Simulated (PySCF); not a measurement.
# C3H7Br: spin-spin couplings, NMR shieldings

Aim: compute the spin-spin couplings, NMR shieldings of C3H7Br (`CC(C)Br`).

Computed with PySCF 2.14.0 and routines of our own; the level stands in each step. Atoms count from 0.

## 1. The system as given

11 atoms, charge 0, multiplicity 1; geometry from: GFN2-xTB.

## 2. Optimising the geometry at PBE0-D3(BJ)/def2-SVP

What the job is given:

```
{"job": {"xc": "PBE0", "basis": "def2-SVP", "d3": "d3bj", "grid": 1, "maxiter": 30, "shake": 0.01, "kind": "geom"}, "charge": 0, "multiplicity": 1}
C     -1.273550    -0.066650    -0.028430
C      0.091750     0.526360     0.148840
C      1.162280    -0.526870     0.067770
Br     0.456210     1.886060    -1.264920
H     -1.373750    -0.566030    -0.997360
H     -2.049840     0.749890    -0.006760
H     -1.495210    -0.753290     0.766070
H      0.182510     1.100740     1.078640
H      1.038360    -1.245210     0.895040
H      2.166270    -0.080670     0.194160
H      1.133090    -1.050170    -0.868720
```

Launch:

```
$ OMP_NUM_THREADS=1 python heavy_run.py task.json out
```

One launch serves the whole session: the jobs run in the order shown.

What it wrote:

```text
step   0  E = -2691.85983187  max force = 0.036332
step   1  E = -2691.86242107  max force = 0.004825
step   2  E = -2691.86253312  max force = 0.001012
step   3  E = -2691.86254459  max force = 0.000291
optimisation converged
```

Run time: 29 s. Hardware: 1 thread of Arm Neoverse N1, shared host; peak memory 0.46 GiB.

Step by step:

| step | energy from step 0 (eV) | largest force component (eV/Å) |
| --- | --- | --- |
| 0 | 0.0000 | 1.8683 |
| 1 | -0.0705 | 0.2481 |
| 2 | -0.0735 | 0.0520 |
| 3 | -0.0738 | 0.0150 |

Distances of close pairs at the start and the end, largest changes first:

| bond | before (Å) | after (Å) | change (Å) |
| --- | --- | --- | --- |
| C0–H6 | 1.073 | 1.102 | +0.029 |
| C0–H5 | 1.127 | 1.099 | -0.028 |
| C2–H10 | 1.073 | 1.100 | +0.027 |
| C1–Br3 | 1.995 | 1.971 | -0.024 |
| C0–C1 | 1.499 | 1.513 | +0.014 |
| C1–C2 | 1.504 | 1.512 | +0.008 |
| C2–H9 | 1.106 | 1.099 | -0.007 |
| C0–H4 | 1.095 | 1.100 | +0.006 |

The end geometry stands in the next job.

| at the end point | value |
| --- | --- |
| point group (found at 0.08 Å tolerance) | Cs |
| rotational constants (GHz, main isotopes) | 8.058, 2.913, 2.293 |
| dipole moment (D) | 2.14 |

## 3. Spin-spin couplings: PBE0/pcJ-1 Br:dyall-v2z (fitting ratio 2), non-relativistic

What the job is given:

```
{"job": {"kind": "hj", "xc": "PBE0", "basis": {"default": "pcJ-1", "Br": "dyall-v2z"}, "rel": "nr", "atoms": [3], "aux_beta": 2.0}, "charge": 0, "multiplicity": 1}
C     -1.602181    -0.332479     0.004379
C     -0.185558     0.186651     0.113869
C      0.866767    -0.899298     0.086070
Br     0.156444     1.460152    -1.350743
H     -1.747716    -0.882771    -0.937385
H     -2.336186     0.484313     0.044772
H     -1.805049    -1.022046     0.840127
H     -0.073145     0.806965     1.014277
H      0.696284    -1.596573     0.923180
H      1.879376    -0.483488     0.182915
H      0.816794    -1.471328    -0.852306
```

Method: PBE0/pcJ-1 Br:dyall-v2z indirect spin-spin coupling, non-relativistic, Gaussian nuclei, gas phase.

What it wrote:

```text
non-relativistic SCF
coarse grid: 40176 points
cycle   1  E = -2692.2202669278  dE = -2.128e+01  |g| = 2.217e+00  |ddm| = 2.487e+00
cycle   2  E = -2692.2306313449  dE = -1.036e-02  |g| = 8.705e-01  |ddm| = 4.733e-01
cycle   3  E = -2692.2568056248  dE = -2.617e-02  |g| = 3.934e-01  |ddm| = 3.530e-01
cycle   4  E = -2692.2683222768  dE = -1.152e-02  |g| = 4.177e-02  |ddm| = 1.846e-01
cycle   5  E = -2692.2686853567  dE = -3.631e-04  |g| = 1.273e-02  |ddm| = 5.413e-02
cycle   6  E = -2692.2687258657  dE = -4.051e-05  |g| = 3.664e-03  |ddm| = 1.413e-02
cycle   7  E = -2692.2687289540  dE = -3.088e-06  |g| = 3.547e-04  |ddm| = 2.898e-03
final grid: 84304 points
cycle   8  E = -2692.2686899921  dE = -3.615e-08  |g| = 4.101e-04  |ddm| = 1.239e-03
cycle   9  E = -2692.2686899909  dE =  1.214e-09  |g| = 4.435e-04  |ddm| = 4.110e-04
cycle  10  E = -2692.2686900087  dE = -1.786e-08  |g| = 1.463e-05  |ddm| = 1.927e-04
cycle  11  E = -2692.2686900087  dE = -3.911e-11  |g| = 7.559e-06  |ddm| = 1.747e-05
converged SCF energy = -2692.2686900087
two-component SCF
cycle   1  E = -2692.2686900087  dE = -2.692e+03  |FDS-SDF| = 7.559e-06
cycle   2  E = -2692.2686900087  dE =  1.273e-11  |FDS-SDF| = 9.440e-06
converged, E = -2692.2686900087

Indirect spin-spin couplings
  i        j     bonds      J/Hz   K/1e19 T2/J   anisotropy/Hz
  3  79Br   0  13C    2        6.92        9.11        28.5
  3  79Br   1  13C    1      -62.48      -82.27        97.6
  3  79Br   2  13C    2        6.96        9.17        28.6
  3  79Br   4   1H    3        5.82        1.93        10.0
  3  79Br   5   1H    3        3.77        1.25         9.1
  3  79Br   6   1H    3       24.54        8.13        53.0
  3  79Br   7   1H    2       23.12        7.66       -25.0
  3  79Br   8   1H    3       24.61        8.15        53.0
  3  79Br   9   1H    3        3.78        1.25         9.1
  3  79Br  10   1H    3        5.82        1.93        10.0
```

Run time: 1.9 min. Hardware: 1 thread of Arm Neoverse N1, shared host; peak memory 0.82 GiB.

## 4. NMR shieldings: KT2/jorge-DZP-DKH in tetrahydrofuran, spin–orbit

Settings changed since step 3:

```diff
@@ -1,2 +1,2 @@
-{"job": {"kind": "hj", "xc": "PBE0", "basis": {"default": "pcJ-1", "Br": "dyall-v2z"}, "rel": "nr", "atoms": [3], "aux_beta": 2.0}, "charge": 0, "multiplicity": 1}
+{"job": {"kind": "hnmr", "xc": "KT2", "basis": "jorge-DZP-DKH", "rel": "so", "solvent": "tetrahydrofuran"}, "charge": 0, "multiplicity": 1}
 C     -1.602181    -0.332479     0.004379
```

Level: KT2/jorge-DZP-DKH GIAO NMR shielding, X2C with spin-orbit coupling, screened-nuclear two-electron part, Gaussian nuclei, IEF-PCM tetrahydrofuran.

What it wrote:

```text
spin-free SCF
coarse grid: 40176 points
cycle   1  E = -2736.8857975190  dE =  5.683e-02  |g| = 5.654e-01  |ddm| = 3.237e+00
cycle   2  E = -2736.8530346394  dE =  3.276e-02  |g| = 6.555e-01  |ddm| = 1.034e+00
cycle   3  E = -2736.9369148110  dE = -8.388e-02  |g| = 8.020e-02  |ddm| = 6.025e-01
cycle   4  E = -2736.9382277679  dE = -1.313e-03  |g| = 3.058e-02  |ddm| = 1.245e-01
cycle   5  E = -2736.9384072855  dE = -1.795e-04  |g| = 7.976e-03  |ddm| = 3.705e-02
cycle   6  E = -2736.9384225842  dE = -1.530e-05  |g| = 1.690e-03  |ddm| = 8.753e-03
cycle   7  E = -2736.9384231653  dE = -5.811e-07  |g| = 1.469e-04  |ddm| = 1.859e-03
final grid: 84304 points
cycle   8  E = -2736.9378914844  dE = -4.196e-08  |g| = 1.922e-04  |ddm| = 1.438e-03
cycle   9  E = -2736.9378914688  dE =  1.560e-08  |g| = 3.174e-04  |ddm| = 5.812e-04
cycle  10  E = -2736.9378914934  dE = -2.458e-08  |g| = 3.677e-05  |ddm| = 3.858e-04
cycle  11  E = -2736.9378914937  dE = -3.160e-10  |g| = 8.017e-06  |ddm| = 4.615e-05
converged SCF energy = -2736.9378914937
two-component SCF
cycle   1  E = -2736.8712070191  dE = -2.737e+03  |FDS-SDF| = 4.691e+00
cycle   2  E = -2736.9568301145  dE = -8.562e-02  |FDS-SDF| = 2.427e-03
cycle   3  E = -2736.9568296103  dE =  5.042e-07  |FDS-SDF| = 2.140e-03
cycle   4  E = -2736.9568301442  dE = -5.340e-07  |FDS-SDF| = 9.504e-04
cycle   5  E = -2736.9568303606  dE = -2.164e-07  |FDS-SDF| = 1.893e-04
cycle   6  E = -2736.9568303678  dE = -7.232e-09  |FDS-SDF| = 1.461e-05
converged, E = -2736.9568303678

Field gradients (au) and densities at the nuclei (bohr^-3)
atom        Vxx        Vyy        Vzz        centre      nuclear mean
  0 C     -0.0237    -0.0417     0.0653        128.182        128.182
  1 C     -0.1838    -0.2070     0.3908        128.271        128.271
  2 C     -0.0234    -0.0418     0.0652        128.182        128.182
  3 Br    -3.4234    -3.4364     6.8598      41363.567      41333.034
  4 H     -0.1473    -0.1540     0.3013          0.362          0.362
  5 H     -0.1484    -0.1545     0.3029          0.364          0.364
  6 H     -0.1452    -0.1526     0.2978          0.362          0.362
  7 H     -0.1416    -0.1532     0.2948          0.368          0.368
  8 H     -0.1449    -0.1523     0.2972          0.362          0.362
  9 H     -0.1484    -0.1544     0.3028          0.364          0.364
 10 H     -0.1475    -0.1543     0.3018          0.362          0.362
without picture change
  3 Br                           7.0993                     62861.963

Core orbital energies (eV)
atom   shell        mean    spread
  3 Br 1s       -13349.005   0.000
  3 Br 2s        -1739.593   0.000
  3 Br 3s         -239.508   0.000
  3 Br 4s          -19.626   0.000
  3 Br 2p1/2     -1564.982   0.000
  3 Br 2p3/2     -1518.298   0.067
  3 Br 3p1/2      -178.776   0.000
  3 Br 3p3/2      -171.896   0.223
  3 Br 3d3/2       -67.111   0.234
  3 Br 3d5/2       -66.065   0.314

Shielding tensors (ppm)
atom      isotropic    diamagn.    paramagn.     s11        s22        s33       span
  0 C       165.14      246.63      -81.50     142.69     159.00     193.71      51.02
  1 C       146.09      249.07     -102.98     111.00     146.97     180.31      69.31
  2 C       165.12      247.14      -82.02     142.61     159.03     193.73      51.12
  3 Br     2473.89     2992.32     -518.42    1982.65    2182.69    3256.35    1273.70
  4 H        29.59       29.30        0.29      26.54      28.25      33.99       7.45
  5 H        29.42       28.64        0.77      24.91      27.93      35.41      10.49
  6 H        29.42       28.86        0.55      24.65      26.85      36.75      12.10
  7 H        26.62       31.39       -4.77      22.30      25.09      32.48      10.18
  8 H        29.41       29.22        0.19      24.65      26.83      36.75      12.10
  9 H        29.42       29.20        0.22      24.91      27.94      35.40      10.49
 10 H        29.60       29.60        0.00      26.55      28.26      33.99       7.44
```

Wall time 35 s (1 thread of Arm Neoverse N1, shared host); peak memory 0.82 GiB.

Key values:

| quantity | value |
| --- | --- |
| energy from spin-orbit coupling | -0.0189 Eh |

## 5. NMR shieldings: B3LYP/pcJ-1 Br:dyall-v2z (point nuclei; speed of light times 5), spin–orbit

Settings changed since step 4:

```diff
@@ -1,2 +1,2 @@
-{"job": {"kind": "hnmr", "xc": "KT2", "basis": "jorge-DZP-DKH", "rel": "so", "solvent": "tetrahydrofuran"}, "charge": 0, "multiplicity": 1}
+{"job": {"kind": "hnmr", "xc": "B3LYP", "basis": {"default": "pcJ-1", "Br": "dyall-v2z"}, "rel": "so", "nucleus": "point", "c_scale": 5.0}, "charge": 0, "multiplicity": 1}
 C     -1.602181    -0.332479     0.004379
```

Method: B3LYP/pcJ-1 Br:dyall-v2z GIAO NMR shielding, X2C with spin-orbit coupling, screened-nuclear two-electron part, point nuclei, gas phase.

What it wrote:

```text
spin-free SCF
coarse grid: 40176 points
cycle   1  E = -2693.9647281578  dE = -1.524e+01  |g| = 2.114e+00  |ddm| = 2.488e+00
cycle   2  E = -2693.9661258572  dE = -1.398e-03  |g| = 9.240e-01  |ddm| = 5.523e-01
cycle   3  E = -2694.0005597215  dE = -3.443e-02  |g| = 4.282e-01  |ddm| = 4.542e-01
cycle   4  E = -2694.0183473319  dE = -1.779e-02  |g| = 6.999e-02  |ddm| = 2.643e-01
cycle   5  E = -2694.0195447679  dE = -1.197e-03  |g| = 2.058e-02  |ddm| = 8.749e-02
cycle   6  E = -2694.0196464137  dE = -1.016e-04  |g| = 4.164e-03  |ddm| = 1.853e-02
cycle   7  E = -2694.0196501262  dE = -3.712e-06  |g| = 5.359e-04  |ddm| = 3.166e-03
final grid: 84304 points
cycle   8  E = -2694.0195951855  dE = -4.273e-08  |g| = 6.794e-04  |ddm| = 1.552e-03
cycle   9  E = -2694.0195951722  dE =  1.334e-08  |g| = 7.880e-04  |ddm| = 7.983e-04
cycle  10  E = -2694.0195952350  dE = -6.289e-08  |g| = 4.582e-05  |ddm| = 3.925e-04
cycle  11  E = -2694.0195952354  dE = -3.874e-10  |g| = 1.953e-05  |ddm| = 6.560e-05
converged SCF energy = -2694.0195952354
two-component SCF
cycle   1  E = -2694.0194681865  dE = -2.694e+03  |FDS-SDF| = 1.268e+00
cycle   2  E = -2694.0197132611  dE = -2.451e-04  |FDS-SDF| = 2.980e-03
cycle   3  E = -2694.0197134082  dE = -1.471e-07  |FDS-SDF| = 1.110e-04
cycle   4  E = -2694.0197134178  dE = -9.602e-09  |FDS-SDF| = 6.636e-05
converged, E = -2694.0197134178

Field gradients (au) and densities at the nuclei (bohr^-3)
atom        Vxx        Vyy        Vzz        centre      nuclear mean
  0 C     -0.0271    -0.0512     0.0783        125.329        125.329
  1 C     -0.2066    -0.2404     0.4471        125.411        125.411
  2 C     -0.0268    -0.0514     0.0782        125.330        125.330
  3 Br    -3.6384    -3.6880     7.3264      29685.714      29685.714
  4 H     -0.1338    -0.1451     0.2790          0.486          0.486
  5 H     -0.1356    -0.1459     0.2815          0.487          0.487
  6 H     -0.1332    -0.1454     0.2785          0.486          0.486
  7 H     -0.1326    -0.1396     0.2721          0.493          0.493
  8 H     -0.1328    -0.1450     0.2779          0.485          0.485
  9 H     -0.1356    -0.1458     0.2814          0.487          0.487
 10 H     -0.1341    -0.1454     0.2795          0.486          0.486
without picture change
  3 Br                           7.3369                     31641.122

Core orbital energies (eV)
atom   shell        mean    spread
  3 Br 1s       -13144.763   0.000
  3 Br 2s        -1700.647   0.000
  3 Br 3s         -236.088   0.000
  3 Br 4s          -20.607   0.000
  3 Br 2p1/2     -1531.950   0.000
  3 Br 2p3/2     -1530.120   0.067
  3 Br 3p1/2      -176.851   0.000
  3 Br 3p3/2      -176.433   0.125
  3 Br 3d3/2       -70.883   0.097
  3 Br 3d5/2       -70.648   0.280

Shielding tensors (ppm)
atom      isotropic    diamagn.    paramagn.     s11        s22        s33       span
  0 C       148.83      246.20      -97.37     126.10     141.42     178.97      52.87
  1 C       122.11      242.35     -120.24      86.59     120.23     159.50      72.91
  2 C       148.81      246.51      -97.71     126.01     141.44     178.98      52.98
  3 Br     2044.43     3116.42    -1071.99    1469.03    1673.11    2991.15    1522.12
  4 H        30.04       29.07        0.97      27.01      28.56      34.55       7.53
  5 H        29.74       28.86        0.87      25.15      28.22      35.84      10.68
  6 H        30.22       29.08        1.14      25.73      27.43      37.49      11.77
  7 H        27.49       29.86       -2.37      22.84      26.03      33.60      10.76
  8 H        30.21       29.45        0.76      25.72      27.42      37.49      11.78
  9 H        29.74       29.16        0.58      25.15      28.23      35.83      10.68
 10 H        30.04       29.39        0.65      27.02      28.56      34.55       7.52
```

It took 2.7 min on 1 thread of Arm Neoverse N1, shared host; peak memory 1.2 GiB.

The speed of light is scaled on purpose, to show how the size of relativistic effects follows it; these values describe no real molecule and stay out of the summary.

## 6. NMR shieldings: B97-2/pcJ-1 Br:dyall-v2z (B97-2; fitting ratio 3), spin–orbit

Settings changed since step 5:

```diff
@@ -1,2 +1,2 @@
-{"job": {"kind": "hnmr", "xc": "B3LYP", "basis": {"default": "pcJ-1", "Br": "dyall-v2z"}, "rel": "so", "nucleus": "point", "c_scale": 5.0}, "charge": 0, "multiplicity": 1}
+{"job": {"kind": "hnmr", "xc": "B97-2", "basis": {"default": "pcJ-1", "Br": "dyall-v2z"}, "rel": "so", "aux_beta": 3.0}, "charge": 0, "multiplicity": 1}
 C     -1.602181    -0.332479     0.004379
```

Level: B97-2/pcJ-1 Br:dyall-v2z GIAO NMR shielding, X2C with spin-orbit coupling, screened-nuclear two-electron part, Gaussian nuclei, gas phase.

What it wrote:

```text
spin-free SCF
coarse grid: 40176 points
cycle   1  E = -2725.5119636895  dE =  1.485e-02  |g| = 4.903e-01  |ddm| = 2.427e+00
cycle   2  E = -2725.5114075925  dE =  5.561e-04  |g| = 4.078e-01  |ddm| = 6.393e-01
cycle   3  E = -2725.5406891201  dE = -2.928e-02  |g| = 9.620e-02  |ddm| = 3.342e-01
cycle   4  E = -2725.5416412453  dE = -9.521e-04  |g| = 3.328e-02  |ddm| = 6.153e-02
cycle   5  E = -2725.5418944842  dE = -2.532e-04  |g| = 8.479e-03  |ddm| = 3.150e-02
cycle   6  E = -2725.5419140857  dE = -1.960e-05  |g| = 7.619e-04  |ddm| = 1.053e-02
cycle   7  E = -2725.5419141840  dE = -9.829e-08  |g| = 4.119e-04  |ddm| = 1.136e-03
final grid: 84304 points
cycle   8  E = -2725.5418525701  dE = -8.562e-08  |g| = 6.488e-04  |ddm| = 1.400e-03
cycle   9  E = -2725.5418525616  dE =  8.496e-09  |g| = 5.228e-04  |ddm| = 6.077e-04
cycle  10  E = -2725.5418525955  dE = -3.386e-08  |g| = 1.166e-04  |ddm| = 3.733e-04
cycle  11  E = -2725.5418525973  dE = -1.785e-09  |g| = 5.704e-05  |ddm| = 1.167e-04
converged SCF energy = -2725.5418525973
two-component SCF
cycle   1  E = -2725.4750063513  dE = -2.725e+03  |FDS-SDF| = 2.194e+01
cycle   2  E = -2725.6197756808  dE = -1.448e-01  |FDS-SDF| = 8.143e-02
cycle   3  E = -2725.6198770311  dE = -1.014e-04  |FDS-SDF| = 3.368e-03
cycle   4  E = -2725.6198837831  dE = -6.752e-06  |FDS-SDF| = 1.944e-03
cycle   5  E = -2725.6198845444  dE = -7.614e-07  |FDS-SDF| = 7.374e-04
cycle   6  E = -2725.6198848899  dE = -3.454e-07  |FDS-SDF| = 1.839e-04
cycle   7  E = -2725.6198849008  dE = -1.094e-08  |FDS-SDF| = 1.044e-04
cycle   8  E = -2725.6198849041  dE = -3.258e-09  |FDS-SDF| = 9.155e-06
converged, E = -2725.6198849041

Field gradients (au) and densities at the nuclei (bohr^-3)
atom        Vxx        Vyy        Vzz        centre      nuclear mean
  0 C     -0.0268    -0.0513     0.0781        125.575        125.573
  1 C     -0.1973    -0.2367     0.4340        125.655        125.653
  2 C     -0.0265    -0.0515     0.0779        125.575        125.573
  3 Br    -3.8597    -3.9053     7.7651      40835.903      40775.007
  4 H     -0.1344    -0.1454     0.2799          0.479          0.479
  5 H     -0.1362    -0.1462     0.2824          0.480          0.480
  6 H     -0.1336    -0.1456     0.2792          0.479          0.479
  7 H     -0.1336    -0.1404     0.2739          0.487          0.487
  8 H     -0.1333    -0.1453     0.2786          0.478          0.478
  9 H     -0.1361    -0.1462     0.2823          0.480          0.480
 10 H     -0.1347    -0.1457     0.2804          0.479          0.479
without picture change
  3 Br                           8.0268                     66286.906

Core orbital energies (eV)
atom   shell        mean    spread
  3 Br 1s       -13352.172   0.000
  3 Br 2s        -1751.078   0.000
  3 Br 3s         -245.275   0.000
  3 Br 4s          -21.270   0.000
  3 Br 2p1/2     -1575.739   0.000
  3 Br 2p3/2     -1528.433   0.070
  3 Br 3p1/2      -183.882   0.000
  3 Br 3p3/2      -176.957   0.228
  3 Br 3d3/2       -70.451   0.249
  3 Br 3d5/2       -69.360   0.335

Shielding tensors (ppm)
atom      isotropic    diamagn.    paramagn.     s11        s22        s33       span
  0 C       155.03      246.30      -91.28     133.79     147.91     183.38      49.59
  1 C       139.74      242.52     -102.78     110.45     142.68     166.09      55.64
  2 C       155.01      246.64      -91.62     133.72     147.93     183.40      49.68
  3 Br     2388.61     2988.65     -600.04    1862.51    2065.42    3237.89    1375.38
  4 H        29.95       29.10        0.85      26.57      28.46      34.82       8.25
  5 H        29.67       28.91        0.76      24.83      28.12      36.07      11.24
  6 H        30.04       29.11        0.92      25.16      27.42      37.53      12.37
  7 H        27.42       30.01       -2.58      22.78      25.91      33.57      10.79
  8 H        30.03       29.50        0.53      25.15      27.40      37.53      12.38
  9 H        29.67       29.21        0.46      24.82      28.12      36.07      11.25
 10 H        29.96       29.43        0.52      26.58      28.46      34.82       8.25
```

It took 3.1 min on 1 thread of Arm Neoverse N1, shared host; peak memory 1.2 GiB.

Key values:

| quantity | value |
| --- | --- |
| energy from spin-orbit coupling | -0.0780 Eh |

## 7. Spin-spin couplings: PBE0/pcJ-1 Br:dyall-v2z in dimethylsulfoxide, spin–orbit

Settings changed since step 6:

```diff
@@ -1,2 +1,2 @@
-{"job": {"kind": "hnmr", "xc": "B97-2", "basis": {"default": "pcJ-1", "Br": "dyall-v2z"}, "rel": "so", "aux_beta": 3.0}, "charge": 0, "multiplicity": 1}
+{"job": {"kind": "hj", "xc": "PBE0", "basis": {"default": "pcJ-1", "Br": "dyall-v2z"}, "rel": "so", "atoms": [3], "aux_beta": 2.0, "solvent": "dimethylsulfoxide", "nucleus": "point"}, "charge": 0, "multiplicity": 1}
 C     -1.602181    -0.332479     0.004379
```

With the program's defaults for keys left out, this is: PBE0/pcJ-1 Br:dyall-v2z indirect spin-spin coupling, X2C with spin-orbit coupling, screened-nuclear two-electron part, point nuclei, IEF-PCM dimethylsulfoxide.

What it wrote:

```text
spin-free SCF
coarse grid: 40176 points
cycle   1  E = -2724.4588258481  dE =  2.928e-02  |g| = 3.539e-01  |ddm| = 2.411e+00
cycle   2  E = -2724.4608407319  dE = -2.015e-03  |g| = 3.060e-01  |ddm| = 4.809e-01
cycle   3  E = -2724.4823514551  dE = -2.151e-02  |g| = 5.017e-02  |ddm| = 2.253e-01
cycle   4  E = -2724.4827308914  dE = -3.794e-04  |g| = 1.452e-02  |ddm| = 3.406e-02
cycle   5  E = -2724.4827600041  dE = -2.911e-05  |g| = 5.589e-03  |ddm| = 1.359e-02
cycle   6  E = -2724.4827680115  dE = -8.007e-06  |g| = 6.132e-04  |ddm| = 5.322e-03
final grid: 84304 points
cycle   7  E = -2724.4828837502  dE = -4.254e-08  |g| = 1.022e-03  |ddm| = 1.659e-03
cycle   8  E = -2724.4828836217  dE =  1.285e-07  |g| = 1.218e-03  |ddm| = 1.461e-03
cycle   9  E = -2724.4828838741  dE = -2.524e-07  |g| = 1.193e-04  |ddm| = 9.271e-04
cycle  10  E = -2724.4828838768  dE = -2.648e-09  |g| = 5.300e-05  |ddm| = 1.146e-04
converged SCF energy = -2724.4828838768
two-component SCF
cycle   1  E = -2724.4160679355  dE = -2.724e+03  |FDS-SDF| = 2.194e+01
cycle   2  E = -2724.5607682704  dE = -1.447e-01  |FDS-SDF| = 9.652e-02
cycle   3  E = -2724.5608944794  dE = -1.262e-04  |FDS-SDF| = 3.916e-03
cycle   4  E = -2724.5609030254  dE = -8.546e-06  |FDS-SDF| = 1.837e-03
cycle   5  E = -2724.5609041196  dE = -1.094e-06  |FDS-SDF| = 9.061e-04
cycle   6  E = -2724.5609045813  dE = -4.616e-07  |FDS-SDF| = 1.524e-04
cycle   7  E = -2724.5609045976  dE = -1.627e-08  |FDS-SDF| = 9.866e-05
cycle   8  E = -2724.5609046003  dE = -2.749e-09  |FDS-SDF| = 9.979e-06
converged, E = -2724.5609046003

Indirect spin-spin couplings
  i        j     bonds      J/Hz   K/1e19 T2/J   anisotropy/Hz
  3  79Br   0  13C    2        5.93        7.81        29.4
  3  79Br   1  13C    1      -59.60      -78.47        59.1
  3  79Br   2  13C    2        5.98        7.88        29.4
  3  79Br   4   1H    3        7.41        2.46        10.2
  3  79Br   5   1H    3        4.58        1.52         9.6
  3  79Br   6   1H    3       31.85       10.55        53.7
  3  79Br   7   1H    2       25.16        8.33       -21.6
  3  79Br   8   1H    3       31.93       10.57        53.8
  3  79Br   9   1H    3        4.60        1.52         9.6
  3  79Br  10   1H    3        7.42        2.46        10.2
```

Run time: 2.8 min. Hardware: 1 thread of Arm Neoverse N1, shared host; peak memory 0.97 GiB.

From this job:

| quantity | value |
| --- | --- |
| energy from spin-orbit coupling | -0.0780 Eh |

(Continued in part 2 of 2.)
